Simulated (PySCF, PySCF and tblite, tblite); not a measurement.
**F2C=CHCOOEt (F cis to ester) (C₅H₆F₂O₂): conformers and averaged spectra**

Aim: find the conformers of F2C=CHCOOEt (F cis to ester) (C₅H₆F₂O₂) (`CCOC(=O)C=C(F)F`), weigh them, and average their properties.

Programs: PySCF 2.14.0 with density-fitted response routines of our own, and tblite 0.8.0. All values are computed, except where a source is named. Atoms count from 0 throughout.

## 1. The starting structure

15 atoms, charge 0, multiplicity 1; geometry from: MMFF94s geometry.

Bonds of the start (Å): C0–C1 1.50, C0–H10 1.09, C0–H11 1.11, C0–H9 1.09, C1–H12 1.11, C1–H13 1.09, C1–O2 1.45, C3–C5 1.46, C3–O4 1.23, C5–C6 1.34, C5–H14 1.07, C6–F7 1.35, C6–F8 1.34, O2–C3 1.34.

## 2. GFN2-xTB relaxation, conformer 1

Job settings and geometry (Å):

```
{"job": {"xc": "GFN2-xTB", "basis": "xTB", "kind": "relax"}, "charge": 0, "multiplicity": 1}
C     -2.038700     0.816600    -0.655000
C     -1.393500     0.486300     0.660400
O      0.031700     0.290500     0.490000
C      0.415600    -0.942300     0.129600
O     -0.317300    -1.915000    -0.029000
C      1.864200    -1.064100    -0.029000
C      2.755600    -0.076700     0.124000
F      4.070400    -0.347300    -0.058100
F      2.394700     1.170000     0.466200
H     -1.941300    -0.003700    -1.364100
H     -1.578600     1.696900    -1.106700
H     -3.117000     1.018800    -0.514900
H     -1.855500    -0.395300     1.145500
H     -1.508000     1.316700     1.364000
H      2.213300    -2.043400    -0.297600
```

Started as:

```bash
$ OMP_NUM_THREADS=1 python ens_run.py task.json out
```

One launch serves the whole session.

Output:

```text
step      E/eV     max force
  0    -852.73742    1.751
  1    -852.83889    1.880
  2    -852.90457    0.736
  3    -852.93886    0.506
  4    -852.95748    0.578
  5    -852.96385    0.320
  6    -852.96713    0.198
  7    -852.96906    0.093
  8    -852.96972    0.066
  9    -852.97011    0.040
 10    -852.97011    0.040
 11    -852.97021    0.036
 12    -852.97045    0.038
 13    -852.97055    0.035
 14    -852.97066    0.032
 15    -852.97072    0.030
 16    -852.97077    0.017
 17    -852.97082    0.020
 18    -852.97085    0.018
 19    -852.97088    0.012
 20    -852.97090    0.012
 21    -852.97092    0.015
 22    -852.97094    0.017
 23    -852.97097    0.016
 24    -852.97100    0.021
 25    -852.97104    0.018
 26    -852.97107    0.016
 27    -852.97110    0.013
 28    -852.97112    0.013
 29    -852.97115    0.018
 30    -852.97118    0.017
 31    -852.97120    0.012
 32    -852.97122    0.010
 33    -852.97124    0.012
 34    -852.97127    0.014
 35    -852.97129    0.014
 36    -852.97132    0.011
 37    -852.97134    0.012
 38    -852.97137    0.017
 39    -852.97140    0.016
 40    -852.97142    0.009
 41    -852.97142    0.005
 42    -852.97143    0.007
 43    -852.97143    0.009
 44    -852.97144    0.008
 45    -852.97144    0.005
 46    -852.97145    0.005
 47    -852.97145    0.005
 48    -852.97145    0.006
 49    -852.97146    0.005
 50    -852.97146    0.004
 51    -852.97147    0.005
 52    -852.97147    0.005
 53    -852.97147    0.005
 54    -852.97148    0.004
```

The energy fell by 0.234 eV, and the atoms moved 0.05 Å (root mean square).

GFN2-xTB relaxation, conformer 2:

Job settings and geometry (Å):

```
{"job": {"xc": "GFN2-xTB", "basis": "xTB", "kind": "relax"}, "charge": 0, "multiplicity": 1}
C     -2.308800     0.557400    -0.373900
C     -1.619600    -0.693400     0.091400
O     -0.267500    -0.747100    -0.414700
C      0.662700    -0.097300     0.316600
O      0.473900     0.493800     1.374700
C      1.943600    -0.270100    -0.365200
C      3.070600     0.258300     0.125200
F      4.230400     0.076000    -0.543500
F      3.090500     0.958000     1.278200
H     -2.307800     0.618400    -1.461900
H     -1.815900     1.455000    -0.000900
H     -3.360000     0.573200    -0.030000
H     -2.142500    -1.577900    -0.274700
H     -1.616600    -0.773900     1.192000
H      1.962500    -0.822500    -1.283900
```

Output:

```text
step      E/eV     max force
  0    -852.71348    2.090
  1    -852.82098    2.302
  2    -852.89011    0.793
  3    -852.92627    0.554
  4    -852.94794    0.682
  5    -852.95449    0.344
  6    -852.95755    0.205
  7    -852.95982    0.146
  8    -852.96116    0.129
  9    -852.96259    0.123
 10    -852.96316    0.080
 11    -852.96350    0.050
 12    -852.96376    0.050
 13    -852.96402    0.053
 14    -852.96423    0.041
 15    -852.96441    0.028
 16    -852.96441    0.028
 17    -852.96448    0.022
 18    -852.96456    0.027
 19    -852.96458    0.015
 20    -852.96461    0.022
 21    -852.96465    0.019
 22    -852.96467    0.022
 23    -852.96469    0.014
 24    -852.96471    0.018
 25    -852.96473    0.014
 26    -852.96475    0.016
 27    -852.96478    0.013
 28    -852.96479    0.010
 29    -852.96481    0.009
 30    -852.96482    0.012
 31    -852.96484    0.011
 32    -852.96485    0.009
 33    -852.96487    0.011
 34    -852.96488    0.012
 35    -852.96490    0.015
 36    -852.96492    0.016
 37    -852.96495    0.013
 38    -852.96497    0.012
 39    -852.96499    0.011
 40    -852.96501    0.010
 41    -852.96502    0.008
 42    -852.96503    0.006
 43    -852.96504    0.007
 44    -852.96504    0.009
 45    -852.96505    0.009
 46    -852.96506    0.008
 47    -852.96507    0.007
 48    -852.96508    0.008
 49    -852.96509    0.006
 50    -852.96509    0.005
 51    -852.96510    0.005
 52    -852.96510    0.005
 53    -852.96511    0.005
 54    -852.96511    0.005
 55    -852.96511    0.004
 56    -852.96512    0.005
 57    -852.96512    0.007
 58    -852.96513    0.008
 59    -852.96513    0.007
 60    -852.96514    0.008
 61    -852.96514    0.005
 62    -852.96515    0.006
 63    -852.96515    0.006
 64    -852.96515    0.006
 65    -852.96516    0.007
 66    -852.96516    0.005
 67    -852.96516    0.005
 68    -852.96517    0.004
 69    -852.96517    0.005
 70    -852.96517    0.004
 71    -852.96517    0.003
```

The energy fell by 0.252 eV, and the atoms moved 0.06 Å (root mean square).

GFN2-xTB relaxation, conformer 3:

Job settings and geometry (Å):

```
{"job": {"xc": "GFN2-xTB", "basis": "xTB", "kind": "relax"}, "charge": 0, "multiplicity": 1}
C     -2.348600     0.629600     0.398800
C     -1.369100    -0.504700     0.486600
O     -0.068500    -0.020300     0.105800
C      0.910000    -0.928500     0.133000
O      0.785300    -2.107800     0.482600
C      2.206300    -0.397200    -0.270300
C      2.455100     0.860400    -0.651600
F      3.721200     1.200100    -0.991500
F      1.493300     1.793000    -0.695500
H     -2.401000     1.022000    -0.618100
H     -2.057100     1.460800     1.044500
H     -3.362400     0.301300     0.693400
H     -1.674100    -1.321400    -0.161400
H     -1.315700    -0.875900     1.525600
H      3.020900    -1.103100    -0.244300
```

Output:

```text
step      E/eV     max force
  0    -852.71291    2.185
  1    -852.80986    2.444
  2    -852.88356    0.747
  3    -852.91986    0.521
  4    -852.93871    0.645
  5    -852.94506    0.318
  6    -852.94813    0.195
  7    -852.94960    0.113
  8    -852.95015    0.059
  9    -852.95037    0.035
 10    -852.95037    0.035
 11    -852.95042    0.022
 12    -852.95051    0.030
 13    -852.95058    0.027
 14    -852.95071    0.043
 15    -852.95081    0.035
 16    -852.95091    0.027
 17    -852.95099    0.025
 18    -852.95106    0.024
 19    -852.95111    0.019
 20    -852.95117    0.024
 21    -852.95122    0.026
 22    -852.95126    0.025
 23    -852.95130    0.025
 24    -852.95135    0.019
 25    -852.95140    0.021
 26    -852.95145    0.019
 27    -852.95150    0.023
 28    -852.95154    0.021
 29    -852.95158    0.016
 30    -852.95162    0.016
 31    -852.95165    0.013
 32    -852.95168    0.013
 33    -852.95170    0.012
 34    -852.95172    0.012
 35    -852.95175    0.011
 36    -852.95177    0.011
 37    -852.95179    0.012
 38    -852.95180    0.011
 39    -852.95182    0.008
 40    -852.95183    0.009
 41    -852.95184    0.006
 42    -852.95185    0.005
 43    -852.95185    0.004
 44    -852.95185    0.004
```

Hardware: 1 thread of Arm Neoverse N1, shared host.

Gain 0.239 eV; displacement 0.05 Å root mean square.

## 3. GFN2-xTB relaxation, conformer 4

Job settings and geometry (Å):

```
{"job": {"xc": "GFN2-xTB", "basis": "xTB", "kind": "relax"}, "charge": 0, "multiplicity": 1}
C     -2.663600     0.282200     0.288700
C     -1.474100    -0.557700    -0.085900
O     -0.296600     0.270900    -0.039600
C      0.847100    -0.362900    -0.363100
O      0.955900    -1.549500    -0.637400
C      1.929100     0.611300    -0.279300
C      3.196800     0.274200    -0.536100
F      4.161400     1.222600    -0.440700
F      3.546600    -0.989400    -0.873100
H     -2.788500     1.117400    -0.407300
H     -2.550400     0.720200     1.284300
H     -3.592000    -0.315300     0.279600
H     -1.604400    -0.973300    -1.072900
H     -1.353900    -1.379400     0.643700
H      1.682200     1.636800    -0.002600
```

Output:

```text
step      E/eV     max force
  0    -852.67901    2.078
  1    -852.80305    1.972
  2    -852.86937    0.782
  3    -852.90382    0.540
  4    -852.92623    0.491
  5    -852.93117    0.442
  6    -852.93487    0.204
  7    -852.93701    0.134
  8    -852.93868    0.132
  9    -852.93994    0.119
 10    -852.94049    0.082
 11    -852.94078    0.053
 12    -852.94099    0.045
 13    -852.94118    0.042
 14    -852.94136    0.037
 15    -852.94136    0.037
 16    -852.94145    0.031
 17    -852.94158    0.020
 18    -852.94161    0.023
 19    -852.94170    0.033
 20    -852.94175    0.030
 21    -852.94181    0.025
 22    -852.94185    0.020
 23    -852.94188    0.021
 24    -852.94191    0.017
 25    -852.94194    0.013
 26    -852.94196    0.013
 27    -852.94198    0.013
 28    -852.94199    0.009
 29    -852.94200    0.006
 30    -852.94200    0.005
 31    -852.94201    0.006
 32    -852.94201    0.007
 33    -852.94201    0.006
 34    -852.94202    0.005
 35    -852.94202    0.004
```

Hardware: 1 thread of Arm Neoverse N1, shared host.

The energy fell by 0.263 eV, and the atoms moved 0.05 Å (root mean square).

## 4. DFT optimisation, start 1: PBE0-D3(BJ)/def2-SVP

Job settings and geometry (Å):

```
{"job": {"kind": "geom", "xc": "PBE0", "basis": "def2-SVP", "d3": "d3bj", "grid": 1, "maxiter": 40}, "charge": 0, "multiplicity": 1}
C     -2.048886     0.816433    -0.662352
C     -1.389118     0.485329     0.668154
O      0.013568     0.256253     0.510182
C      0.389752    -0.961535     0.127242
O     -0.287574    -1.724418    -0.511796
C      1.755858    -1.302680     0.590287
C      2.365930    -0.779057     1.642091
F      3.591714    -1.113051     2.013929
F      1.897051     0.127159     2.470268
H     -1.980948    -0.035655    -1.334312
H     -1.558822     1.671236    -1.121979
H     -3.096189     1.052893    -0.499008
H     -1.846326    -0.406851     1.108180
H     -1.457522     1.324246     1.362963
H      2.279010    -2.037073    -0.000776
```

Output:

```text
step      E/eV     max force
  0    -14783.54606   1.5606
  1    -14783.64535   0.5804
  2    -14783.68214   0.2696
  3    -14783.68702   0.4913
  4    -14783.68719   0.4464
  5    -14783.69470   0.7212
  6    -14783.70212   0.3946
  7    -14783.70847   0.2911
  8    -14783.71315   0.3217
  9    -14783.70949   0.5519
 10    -14783.71795   0.1958
 11    -14783.72092   0.2670
 12    -14783.72349   0.1812
 13    -14783.72602   0.1282
 14    -14783.72654   0.2190
 15    -14783.72758   0.1185
 16    -14783.72688   0.2669
 17    -14783.72789   0.0401
 18    -14783.72810   0.0948
 19    -14783.72820   0.0196
```

Wall time 5.4 min (1 thread of Arm Neoverse N1, shared host); peak memory 0.6 GiB.

Gain 0.182 eV; displacement 0.43 Å root mean square.

## 5. DFT optimisation, start 2: PBE0-D3(BJ)/def2-SVP

Job settings and geometry (Å):

```
{"job": {"kind": "geom", "xc": "PBE0", "basis": "def2-SVP", "d3": "d3bj", "grid": 1, "maxiter": 40}, "charge": 0, "multiplicity": 1}
C     -2.337363     0.572096    -0.366911
C     -1.636940    -0.698622     0.091620
O     -0.295396    -0.762505    -0.399165
C      0.635984    -0.110364     0.302419
O      0.590304     0.087667     1.486967
C      1.728516     0.312561    -0.603613
C      2.983827     0.463821    -0.208108
F      3.962724     0.841750    -1.014887
F      3.461180     0.275345     0.997905
H     -2.313123     0.645300    -1.451444
H     -1.845273     1.443037     0.058668
H     -3.371245     0.555713    -0.034903
H     -2.126418    -1.586729    -0.312518
H     -1.615777    -0.746132     1.185105
H      1.472228     0.501514    -1.632332
```

Output:

```text
step      E/eV     max force
  0    -14783.53385   1.4880
  1    -14783.62940   0.6104
  2    -14783.67309   0.6063
  3    -14783.69905   0.4315
  4    -14783.70326   0.9815
  5    -14783.71486   0.5547
  6    -14783.71293   0.5479
  7    -14783.72753   0.2961
  8    -14783.72736   0.3165
  9    -14783.73252   0.2370
 10    -14783.73438   0.1965
 11    -14783.73639   0.1292
 12    -14783.73809   0.2734
 13    -14783.74164   0.2076
 14    -14783.74431   0.4127
 15    -14783.74552   0.1647
 16    -14783.74663   0.1744
 17    -14783.74674   0.3804
 18    -14783.74808   0.2006
 19    -14783.74833   0.1236
 20    -14783.74918   0.0701
 21    -14783.74934   0.0577
 22    -14783.74956   0.0487
 23    -14783.74963   0.0552
 24    -14783.74977   0.0528
 25    -14783.74980   0.0713
 26    -14783.74989   0.0136
```

Wall time 7 min (1 thread of Arm Neoverse N1, shared host); peak memory 0.59 GiB.

Relaxing gained 0.216 eV and moved the atoms by 0.42 Å on average (rms).

## 6. DFT optimisation, start 3: PBE0-D3(BJ)/def2-SVP

Job settings and geometry (Å):

```
{"job": {"kind": "geom", "xc": "PBE0", "basis": "def2-SVP", "d3": "d3bj", "grid": 1, "maxiter": 40}, "charge": 0, "multiplicity": 1}
C     -2.336481     0.653981     0.389736
C     -1.378501    -0.515810     0.501173
O     -0.076598    -0.064744     0.116051
C      0.739381    -0.978769    -0.399335
O      0.375526    -1.959917    -0.995249
C      2.168497    -0.665940    -0.164153
C      2.646868     0.030435     0.855130
F      3.935368     0.284390     1.021692
F      1.969811     0.572739     1.842446
H     -2.360619     1.021225    -0.632297
H     -2.015397     1.462829     1.039862
H     -3.333858     0.337080     0.679369
H     -1.672835    -1.341481    -0.156098
H     -1.328607    -0.899136     1.526323
H      2.857682    -1.048686    -0.899570
```

Output:

```text
step      E/eV     max force
  0    -14783.52104   1.5223
  1    -14783.60873   0.8905
  2    -14783.64951   0.4628
  3    -14783.66612   0.5015
  4    -14783.66740   0.4931
  5    -14783.67100   1.2118
  6    -14783.64553   0.7837
  7    -14783.68248   0.3847
  8    -14783.68442   0.2311
  9    -14783.69088   0.1236
 10    -14783.69260   0.2747
 11    -14783.69543   0.1316
 12    -14783.69750   0.1115
 13    -14783.70044   0.1670
 14    -14783.70229   0.0613
 15    -14783.70361   0.1193
 16    -14783.70512   0.0848
 17    -14783.70356   0.4471
 18    -14783.70624   0.0872
 19    -14783.70767   0.1687
 20    -14783.70902   0.4023
 21    -14783.71048   0.4199
 22    -14783.71273   0.5147
 23    -14783.71584   0.1600
 24    -14783.71802   0.5327
 25    -14783.65664   1.4174
 26    -14783.72336   0.0790
 27    -14783.72523   0.1062
 28    -14783.72684   0.0623
 29    -14783.72739   0.0772
 30    -14783.72774   0.1061
 31    -14783.72822   0.0770
 32    -14783.72866   0.0815
 33    -14783.72917   0.1399
 34    -14783.72939   0.0965
 35    -14783.72900   0.1023
 36    -14783.72951   0.0472
 37    -14783.72967   0.0252
```

Run time: 10 min. Hardware: 1 thread of Arm Neoverse N1, shared host; peak memory 0.59 GiB.

The energy fell by 0.209 eV, and the atoms moved 0.47 Å (root mean square).

## 7. DFT optimisation, start 4: PBE0-D3(BJ)/def2-SVP

Job settings and geometry (Å):

```
{"job": {"kind": "geom", "xc": "PBE0", "basis": "def2-SVP", "d3": "d3bj", "grid": 1, "maxiter": 40}, "charge": 0, "multiplicity": 1}
C     -2.691003     0.297840     0.296678
C     -1.499635    -0.564377    -0.073079
O     -0.324644     0.251493    -0.047721
C      0.668823    -0.123925    -0.855677
O      0.515511    -0.727230    -1.884397
C      1.965534     0.313658    -0.290960
C      3.028902     0.582298    -1.034302
F      4.189697     0.973618    -0.532529
F      3.119747     0.512477    -2.339819
H     -2.798079     1.114244    -0.412136
H     -2.558149     0.715483     1.290833
H     -3.593716    -0.305508     0.282499
H     -1.609003    -0.990828    -1.076353
H     -1.367880    -1.391108     0.633696
H      2.029863     0.413275     0.779398
```

Output:

```text
step      E/eV     max force
  0    -14783.51747   1.4918
  1    -14783.62679   0.7541
  2    -14783.67806   0.5004
  3    -14783.67607   1.1265
  4    -14783.68928   0.5305
  5    -14783.70395   0.3200
  6    -14783.70826   0.3312
  7    -14783.71467   0.4361
  8    -14783.70910   0.5034
  9    -14783.71648   0.1552
 10    -14783.71967   0.1189
 11    -14783.71946   0.2074
 12    -14783.72155   0.0647
 13    -14783.72185   0.0369
 14    -14783.72198   0.0311
 15    -14783.72202   0.0309
 16    -14783.72205   0.0105
```

Run time: 4.4 min. Hardware: 1 thread of Arm Neoverse N1, shared host; peak memory 0.58 GiB.

The energy fell by 0.205 eV, and the atoms moved 0.26 Å (root mean square).

[end of part 1 of 3]
